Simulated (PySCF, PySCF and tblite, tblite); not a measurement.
# neo-PeOEt (C7H16O): conformers and averaged spectra, part 2 of 3

PySCF and tblite. Atoms count from 0.

## 8. Shieldings, conformer 2: WP04/pcSseg-1 in chloroform

What the job is given:

```
{"job": {"xc": "WP04", "basis": "pcSseg-1", "solvent": "chloroform", "kind": "nmr", "pop": false}, "charge": 0, "multiplicity": 1}
C      3.451896    -0.157050     0.254635
C      2.233126    -0.357848     1.122820
O      1.085579    -0.163004     0.350118
C     -0.109932    -0.332271     1.049564
C     -1.301399    -0.109356     0.118745
C     -1.247514     1.312964    -0.440750
C     -2.581042    -0.305589     0.930064
C     -1.245618    -1.121866    -1.026106
H      3.462820     0.860811    -0.163549
H      4.373775    -0.304770     0.836949
H      3.449320    -0.870150    -0.583584
H      2.232093    -1.377994     1.561793
H      2.245282     0.350703     1.978298
H     -0.163594    -1.354093     1.483317
H     -0.165239     0.380031     1.900823
H     -0.306285     1.479382    -0.984132
H     -1.308369     2.058704     0.368506
H     -2.086251     1.494330    -1.130968
H     -2.639367    -1.322965     1.349288
H     -2.640916     0.410086     1.765784
H     -3.468945    -0.154280     0.296877
H     -1.309102    -2.154084    -0.644832
H     -0.302497    -1.023619    -1.582427
H     -2.082027    -0.968704    -1.726147
```

Log:

```text
coarse grid: 18608 points
cycle   1  E = -360.1143686965  dE =  4.612e-01  |g| = 1.037e+00  |ddm| = 4.087e+00
cycle   2  E = -359.8322117109  dE =  2.822e-01  |g| = 1.548e+00  |ddm| = 2.355e+00
cycle   3  E = -360.3373904124  dE = -5.052e-01  |g| = 2.092e-01  |ddm| = 1.745e+00
cycle   4  E = -360.3449606555  dE = -7.570e-03  |g| = 6.211e-02  |ddm| = 1.765e-01
cycle   5  E = -360.3458292975  dE = -8.686e-04  |g| = 9.556e-03  |ddm| = 5.319e-02
cycle   6  E = -360.3458455576  dE = -1.626e-05  |g| = 4.853e-03  |ddm| = 1.181e-02
cycle   7  E = -360.3458509133  dE = -5.356e-06  |g| = 4.506e-04  |ddm| = 3.924e-03
final grid: 175616 points
cycle   8  E = -360.4364010452  dE = -1.002e-04  |g| = 1.214e-02  |ddm| = 4.869e-02
cycle   9  E = -360.4363722263  dE =  2.882e-05  |g| = 1.686e-02  |ddm| = 2.104e-02
cycle  10  E = -360.4364352475  dE = -6.302e-05  |g| = 1.790e-03  |ddm| = 1.248e-02
cycle  11  E = -360.4364358446  dE = -5.971e-07  |g| = 2.759e-04  |ddm| = 1.648e-03
cycle  12  E = -360.4364358580  dE = -1.331e-08  |g| = 9.483e-05  |ddm| = 3.077e-04
cycle  13  E = -360.4364358598  dE = -1.855e-09  |g| = 3.134e-05  |ddm| = 9.848e-05
cycle  14  E = -360.4364358600  dE = -2.200e-10  |g| = 2.781e-06  |ddm| = 2.253e-05
converged SCF energy = -360.4364358600

GIAO shielding tensors (ppm)
atom      isotropic    diamagn.    paramagn.     s11        s22        s33       span
  0 C      153.986     247.375     -93.389    139.812    151.505    170.641     30.829
  1 C      103.200     244.905    -141.705     72.725     83.922    152.954     80.229
  2 O      271.901     408.936    -137.034    232.254    284.582    298.867     66.613
  3 C       90.200     249.856    -159.656     61.724     78.510    130.365     68.641
  4 C      135.912     246.871    -110.958    131.911    134.205    141.621      9.710
  5 C      145.105     250.837    -105.732    126.885    137.079    171.349     44.464
  6 C      144.578     247.694    -103.115    127.563    132.127    174.044     46.481
  7 C      145.108     250.579    -105.470    126.858    137.112    171.355     44.497
  8 H       30.227      30.891      -0.664     26.591     29.069     35.021      8.430
  9 H       30.509      24.742       5.766     26.821     27.659     37.045     10.224
 10 H       30.228      30.690      -0.462     26.586     29.090     35.008      8.423
 11 H       28.370      30.578      -2.208     24.218     27.845     33.046      8.828
 12 H       28.352      30.782      -2.431     24.190     27.816     33.049      8.858
 13 H       28.652      34.901      -6.249     24.836     29.655     31.466      6.629
 14 H       28.640      35.026      -6.385     24.820     29.628     31.473      6.652
 15 H       30.105      34.803      -4.699     25.660     29.973     34.681      9.020
 16 H       30.862      33.057      -2.195     27.855     28.035     36.695      8.840
 17 H       30.853      32.030      -1.177     27.399     28.681     36.480      9.081
 18 H       30.793      30.438       0.355     27.161     28.516     36.702      9.541
 19 H       30.791      30.563       0.228     27.161     28.512     36.701      9.540
 20 H       30.651      29.452       1.199     27.315     28.235     36.404      9.090
 21 H       30.863      32.725      -1.862     27.863     28.034     36.693      8.830
 22 H       30.100      34.619      -4.519     25.646     29.986     34.669      9.023
 23 H       30.851      31.827      -0.976     27.396     28.684     36.473      9.077
```

It took 40 s on 1 thread of Arm Neoverse V2, shared host; peak memory 1.2 GiB.

Key values: HOMO -8.41 eV, LUMO -0.03 eV; dipole 1.41 D.

## 9. Single-point energy, conformer 2: CAM-B3LYP/def2-SVPD in chloroform

The job, as its differences from that of step 8:

```diff
@@ -1,2 +1,2 @@
-{"job": {"xc": "WP04", "basis": "pcSseg-1", "solvent": "chloroform", "kind": "nmr", "pop": false}, "charge": 0, "multiplicity": 1}
+{"job": {"xc": "CAM-B3LYP", "basis": "def2-SVPD", "solvent": "chloroform", "kind": "sp"}, "charge": 0, "multiplicity": 1}
 C      3.451896    -0.157050     0.254635
```

Log:

```text
coarse grid: 18608 points
cycle   1  E = -351.0239271932  dE =  7.883e-01  |g| = 5.894e-01  |ddm| = 1.366e+01
cycle   2  E = -351.0092231314  dE =  1.470e-02  |g| = 6.934e-01  |ddm| = 2.557e+00
cycle   3  E = -351.0976919422  dE = -8.847e-02  |g| = 6.984e-02  |ddm| = 1.119e+00
cycle   4  E = -351.0984712247  dE = -7.793e-04  |g| = 3.145e-02  |ddm| = 2.135e-01
cycle   5  E = -351.0987051081  dE = -2.339e-04  |g| = 3.796e-03  |ddm| = 1.388e-01
cycle   6  E = -351.0987084011  dE = -3.293e-06  |g| = 1.118e-03  |ddm| = 1.569e-02
final grid: 175616 points
cycle   7  E = -351.1765887075  dE = -5.941e-05  |g| = 4.591e-03  |ddm| = 3.546e-01
cycle   8  E = -351.1765894957  dE = -7.882e-07  |g| = 4.457e-03  |ddm| = 5.717e-02
cycle   9  E = -351.1765941502  dE = -4.654e-06  |g| = 4.715e-04  |ddm| = 1.212e-02
cycle  10  E = -351.1765941800  dE = -2.983e-08  |g| = 2.852e-04  |ddm| = 1.617e-03
cycle  11  E = -351.1765941962  dE = -1.620e-08  |g| = 3.681e-05  |ddm| = 1.164e-03
cycle  12  E = -351.1765941965  dE = -3.048e-10  |g| = 9.922e-06  |ddm| = 1.345e-04
converged SCF energy = -351.1765941965
```

Run time: 40 s. Hardware: 1 thread of Arm Neoverse V2, shared host; peak memory 1.5 GiB.

In short: HOMO -8.77 eV, LUMO 1.40 eV; dipole 1.38 D.

## 10. Couplings, conformer 1: B3LYP/pcSseg-1+pcJ-1

What the job is given:

```
{"job": {"xc": "B3LYP", "basis": {"default": "pcSseg-1", "H": "pcJ-1"}, "nuclei": ["H", "F", "P", "Si", "B"], "kind": "j"}, "charge": 0, "multiplicity": 1}
C      3.170920     0.093717    -0.490349
C      2.065215     1.092543    -0.782560
O      0.779234     0.537627    -0.781133
C      0.271229     0.195750     0.475281
C     -1.186309    -0.247290     0.342567
C     -1.261618    -1.461487    -0.584870
C     -2.016017     0.900955    -0.233463
C     -1.699047    -0.618791     1.733277
H      4.156126     0.566966    -0.619868
H      3.122791    -0.292114     0.539249
H      3.105003    -0.761796    -1.179678
H      2.116352     1.937288    -0.064441
H      2.205851     1.517727    -1.788804
H      0.856347    -0.625513     0.937801
H      0.334279     1.065500     1.164387
H     -0.682427    -2.306399    -0.177886
H     -0.852713    -1.216735    -1.575464
H     -2.303983    -1.795454    -0.709187
H     -3.067832     0.599857    -0.359783
H     -1.993568     1.778114     0.433384
H     -1.621267     1.209194    -1.211886
H     -1.112492    -1.442228     2.171711
H     -2.749069    -0.946524     1.684451
H     -1.648739     0.238857     2.423314
```

Log:

```text
coarse grid: 18608 points
cycle   1  E = -351.3929898995  dE =  5.319e-01  |g| = 7.423e-01  |ddm| = 3.499e+00
cycle   2  E = -351.2618756962  dE =  1.311e-01  |g| = 1.097e+00  |ddm| = 1.880e+00
cycle   3  E = -351.5116057376  dE = -2.497e-01  |g| = 1.380e-01  |ddm| = 1.344e+00
cycle   4  E = -351.5148816429  dE = -3.276e-03  |g| = 4.557e-02  |ddm| = 1.368e-01
cycle   5  E = -351.5153306363  dE = -4.490e-04  |g| = 8.046e-03  |ddm| = 4.175e-02
cycle   6  E = -351.5153425428  dE = -1.191e-05  |g| = 3.374e-03  |ddm| = 1.003e-02
cycle   7  E = -351.5153451061  dE = -2.563e-06  |g| = 3.789e-04  |ddm| = 3.014e-03
final grid: 175616 points
cycle   8  E = -351.5938960574  dE = -7.574e-05  |g| = 8.383e-03  |ddm| = 3.650e-02
cycle   9  E = -351.5938845751  dE =  1.148e-05  |g| = 1.104e-02  |ddm| = 1.452e-02
cycle  10  E = -351.5939128274  dE = -2.825e-05  |g| = 1.094e-03  |ddm| = 8.620e-03
cycle  11  E = -351.5939130262  dE = -1.988e-07  |g| = 3.455e-04  |ddm| = 1.344e-03
cycle  12  E = -351.5939130484  dE = -2.225e-08  |g| = 6.899e-05  |ddm| = 3.847e-04
cycle  13  E = -351.5939130493  dE = -8.909e-10  |g| = 2.820e-05  |ddm| = 8.799e-05
converged SCF energy = -351.5939130493

Indirect spin-spin couplings (Hz)
  i      j    bonds     total        FC       PSO       DSO        SD
  8 H    9 H    2    -15.098   -14.991     2.323    -2.431         -
  8 H   10 H    2    -14.850   -14.711     2.400    -2.540         -
  8 H   11 H    3      1.381     1.476     0.358    -0.453         -
  8 H   12 H    3      3.263     3.342     0.240    -0.319         -
  8 H   13 H    5     -0.353    -0.225     0.708    -0.836         -
  8 H   14 H    5     -0.237    -0.085     0.700    -0.852         -
  9 H   10 H    2    -12.739   -12.636     2.241    -2.344         -
  9 H   11 H    3      5.690     5.796     0.204    -0.309         -
  9 H   12 H    3     16.483    16.934     2.319    -2.771         -
 10 H   11 H    3     14.874    15.313     2.311    -2.749         -
 10 H   12 H    3      4.440     4.564     0.395    -0.519         -
 10 H   14 H    5     -0.237    -0.030     0.996    -1.203         -
 11 H   12 H    2    -13.666   -13.546     1.715    -1.834         -
 11 H   13 H    4      0.372     0.502     0.287    -0.418         -
 11 H   14 H    4      0.427     0.102    -1.820     2.145         -
 11 H   15 H    6     -0.165    -0.008     0.796    -0.953         -
 11 H   22 H    6     -0.152    -0.023     0.732    -0.861         -
 12 H   13 H    4     -0.980    -0.646     1.572    -1.905         -
 12 H   14 H    4     -0.539    -0.270     1.211    -1.480         -
 13 H   14 H    2     -8.835    -8.872     1.199    -1.162         -
 13 H   16 H    4     -0.343    -0.242     0.218    -0.319         -
 13 H   17 H    4     -0.156     0.032     1.168    -1.356         -
 13 H   18 H    4      2.250     2.488     1.513    -1.752         -
 13 H   20 H    4     -0.719    -0.446     1.354    -1.628         -
 13 H   22 H    4     -0.355    -0.173     1.144    -1.326         -
 13 H   23 H    4     -0.272    -0.233     0.105    -0.144         -
 14 H   16 H    4     -0.710    -0.434     1.353    -1.629         -
 14 H   17 H    4      2.215     2.458     1.522    -1.765         -
 14 H   20 H    4     -0.338    -0.240     0.196    -0.294         -
 14 H   21 H    4     -0.292    -0.240     0.153    -0.206         -
 14 H   22 H    4     -0.380    -0.191     1.155    -1.344         -
 15 H   16 H    2    -13.886   -13.850     1.960    -1.997         -
 15 H   17 H    2    -13.540   -13.485     2.079    -2.134         -
 15 H   19 H    4      4.180     4.423     1.562    -1.805         -
 15 H   20 H    4     -0.183     0.041     1.245    -1.469         -
 15 H   22 H    4     -0.330    -0.221     0.291    -0.400         -
 16 H   17 H    2    -13.311   -13.253     2.078    -2.136         -
 16 H   18 H    4     -0.330    -0.231     0.278    -0.377         -
 16 H   19 H    4     -0.163     0.061     1.250    -1.474         -
 16 H   22 H    4     -0.154     0.064     1.252    -1.470         -
 16 H   23 H    4      4.011     4.251     1.556    -1.795         -
 17 H   20 H    4     -0.338    -0.235     0.298    -0.401         -
 17 H   21 H    4     -0.359    -0.236     0.366    -0.489         -
 17 H   23 H    4     -0.249    -0.022     1.263    -1.490         -
 18 H   19 H    2    -13.545   -13.489     2.089    -2.146         -
 18 H   20 H    2    -13.351   -13.292     2.084    -2.143         -
 18 H   21 H    4     -0.250    -0.023     1.262    -1.489         -
 18 H   23 H    4     -0.360    -0.234     0.381    -0.507         -
 19 H   20 H    2    -13.876   -13.835     1.975    -2.016         -
 19 H   22 H    4     -0.325    -0.216     0.286    -0.395         -
 20 H   21 H    4      4.006     4.247     1.556    -1.797         -
 21 H   22 H    2    -14.160   -14.086     2.117    -2.191         -
 21 H   23 H    2    -13.067   -12.995     2.118    -2.190         -
 22 H   23 H    2    -14.146   -14.072     2.120    -2.194         -
```

It took 1.8 min on 1 thread of Arm Neoverse V2, shared host; peak memory 1.4 GiB.

Key values: HOMO -7.05 eV, LUMO 1.02 eV; dipole 1.15 D.

## 11. Couplings, conformer 2: B3LYP/pcSseg-1+pcJ-1

What the job is given:

```
{"job": {"xc": "B3LYP", "basis": {"default": "pcSseg-1", "H": "pcJ-1"}, "nuclei": ["H", "F", "P", "Si", "B"], "kind": "j"}, "charge": 0, "multiplicity": 1}
C      3.451896    -0.157050     0.254635
C      2.233126    -0.357848     1.122820
O      1.085579    -0.163004     0.350118
C     -0.109932    -0.332271     1.049564
C     -1.301399    -0.109356     0.118745
C     -1.247514     1.312964    -0.440750
C     -2.581042    -0.305589     0.930064
C     -1.245618    -1.121866    -1.026106
H      3.462820     0.860811    -0.163549
H      4.373775    -0.304770     0.836949
H      3.449320    -0.870150    -0.583584
H      2.232093    -1.377994     1.561793
H      2.245282     0.350703     1.978298
H     -0.163594    -1.354093     1.483317
H     -0.165239     0.380031     1.900823
H     -0.306285     1.479382    -0.984132
H     -1.308369     2.058704     0.368506
H     -2.086251     1.494330    -1.130968
H     -2.639367    -1.322965     1.349288
H     -2.640916     0.410086     1.765784
H     -3.468945    -0.154280     0.296877
H     -1.309102    -2.154084    -0.644832
H     -0.302497    -1.023619    -1.582427
H     -2.082027    -0.968704    -1.726147
```

Log:

```text
coarse grid: 18608 points
cycle   1  E = -351.3950502864  dE =  5.429e-01  |g| = 7.451e-01  |ddm| = 3.497e+00
cycle   2  E = -351.2522494537  dE =  1.428e-01  |g| = 1.123e+00  |ddm| = 1.923e+00
cycle   3  E = -351.5144021614  dE = -2.622e-01  |g| = 1.380e-01  |ddm| = 1.384e+00
cycle   4  E = -351.5176884728  dE = -3.286e-03  |g| = 4.573e-02  |ddm| = 1.382e-01
cycle   5  E = -351.5181411749  dE = -4.527e-04  |g| = 7.852e-03  |ddm| = 4.194e-02
cycle   6  E = -351.5181527745  dE = -1.160e-05  |g| = 3.437e-03  |ddm| = 1.011e-02
cycle   7  E = -351.5181554230  dE = -2.648e-06  |g| = 3.208e-04  |ddm| = 2.937e-03
final grid: 175616 points
cycle   8  E = -351.5960146632  dE = -7.311e-05  |g| = 8.136e-03  |ddm| = 3.634e-02
cycle   9  E = -351.5960043097  dE =  1.035e-05  |g| = 1.053e-02  |ddm| = 1.430e-02
cycle  10  E = -351.5960307056  dE = -2.640e-05  |g| = 9.353e-04  |ddm| = 8.530e-03
cycle  11  E = -351.5960308518  dE = -1.462e-07  |g| = 3.457e-04  |ddm| = 1.239e-03
cycle  12  E = -351.5960308738  dE = -2.199e-08  |g| = 7.698e-05  |ddm| = 3.723e-04
cycle  13  E = -351.5960308749  dE = -1.128e-09  |g| = 2.556e-05  |ddm| = 8.825e-05
cycle  14  E = -351.5960308751  dE = -1.417e-10  |g| = 2.307e-06  |ddm| = 1.909e-05
converged SCF energy = -351.5960308751

Indirect spin-spin couplings (Hz)
  i      j    bonds     total        FC       PSO       DSO        SD
  8 H    9 H    2    -14.365   -14.214     2.441    -2.593         -
  8 H   10 H    2    -13.276   -13.153     2.307    -2.430         -
  8 H   11 H    3     15.483    15.930     2.343    -2.790         -
  8 H   12 H    3      5.350     5.471     0.304    -0.425         -
  9 H   10 H    2    -14.304   -14.151     2.445    -2.598         -
  9 H   11 H    3      2.207     2.309     0.304    -0.406         -
  9 H   12 H    3      2.178     2.280     0.306    -0.408         -
  9 H   13 H    5     -0.306    -0.159     0.736    -0.883         -
  9 H   14 H    5     -0.303    -0.156     0.742    -0.890         -
 10 H   11 H    3      5.306     5.428     0.310    -0.432         -
 10 H   12 H    3     15.461    15.907     2.344    -2.790         -
 11 H   12 H    2     -9.794    -9.732     1.606    -1.668         -
 11 H   13 H    4      0.377     0.113    -1.634     1.898         -
 11 H   14 H    4      0.647     0.749     0.286    -0.388         -
 11 H   16 H    6     -0.160    -0.012     0.773    -0.921         -
 11 H   20 H    6     -0.163    -0.035     0.742    -0.871         -
 12 H   13 H    4      0.647     0.750     0.286    -0.389         -
 12 H   14 H    4      0.385     0.129    -1.597     1.853         -
 12 H   20 H    6     -0.165    -0.036     0.745    -0.873         -
 12 H   21 H    6     -0.160    -0.012     0.774    -0.922         -
 13 H   14 H    2     -9.259    -9.282     1.255    -1.231         -
 13 H   15 H    4     -0.706    -0.429     1.365    -1.642         -
 13 H   17 H    4      2.288     2.532     1.530    -1.774         -
 13 H   19 H    4     -0.288    -0.236     0.154    -0.206         -
 13 H   20 H    4     -0.372    -0.182     1.166    -1.357         -
 13 H   22 H    4     -0.341    -0.239     0.216    -0.317         -
 14 H   15 H    4     -0.342    -0.239     0.224    -0.327         -
 14 H   18 H    4     -0.288    -0.236     0.154    -0.205         -
 14 H   20 H    4     -0.374    -0.184     1.167    -1.358         -
 14 H   22 H    4     -0.704    -0.426     1.365    -1.643         -
 14 H   23 H    4      2.293     2.537     1.531    -1.775         -
 15 H   16 H    2    -13.898   -13.859     1.966    -2.005         -
 15 H   17 H    2    -13.350   -13.293     2.077    -2.134         -
 15 H   18 H    4      4.006     4.246     1.556    -1.796         -
 15 H   20 H    4     -0.154     0.065     1.256    -1.474         -
 15 H   21 H    4     -0.174     0.050     1.249    -1.473         -
 15 H   23 H    4     -0.334    -0.234     0.280    -0.380         -
 16 H   17 H    2    -13.546   -13.489     2.088    -2.145         -
 16 H   20 H    4     -0.328    -0.219     0.290    -0.400         -
 16 H   21 H    4      4.190     4.433     1.565    -1.808         -
 16 H   22 H    4     -0.183     0.041     1.247    -1.471         -
 17 H   18 H    4     -0.256    -0.028     1.266    -1.493         -
 17 H   19 H    4     -0.362    -0.237     0.379    -0.505         -
 17 H   22 H    4     -0.337    -0.235     0.289    -0.391         -
 18 H   19 H    2    -13.087   -13.013     2.125    -2.199         -
 18 H   20 H    2    -14.154   -14.079     2.123    -2.199         -
 18 H   23 H    4     -0.363    -0.237     0.385    -0.511         -
 19 H   20 H    2    -14.150   -14.074     2.124    -2.199         -
 19 H   22 H    4      4.001     4.241     1.556    -1.796         -
 19 H   23 H    4     -0.263    -0.036     1.266    -1.493         -
 20 H   21 H    4     -0.326    -0.218     0.284    -0.393         -
 20 H   22 H    4     -0.152     0.067     1.257    -1.476         -
 21 H   22 H    2    -13.872   -13.833     1.967    -2.006         -
 21 H   23 H    2    -13.560   -13.503     2.086    -2.143         -
 22 H   23 H    2    -13.351   -13.294     2.076    -2.133         -
```

Run time: 1.8 min. Hardware: 1 thread of Arm Neoverse V2, shared host; peak memory 1.4 GiB.

In short: HOMO -7.08 eV, LUMO 1.01 eV; dipole 1.03 D.

[end of part 2 of 3]
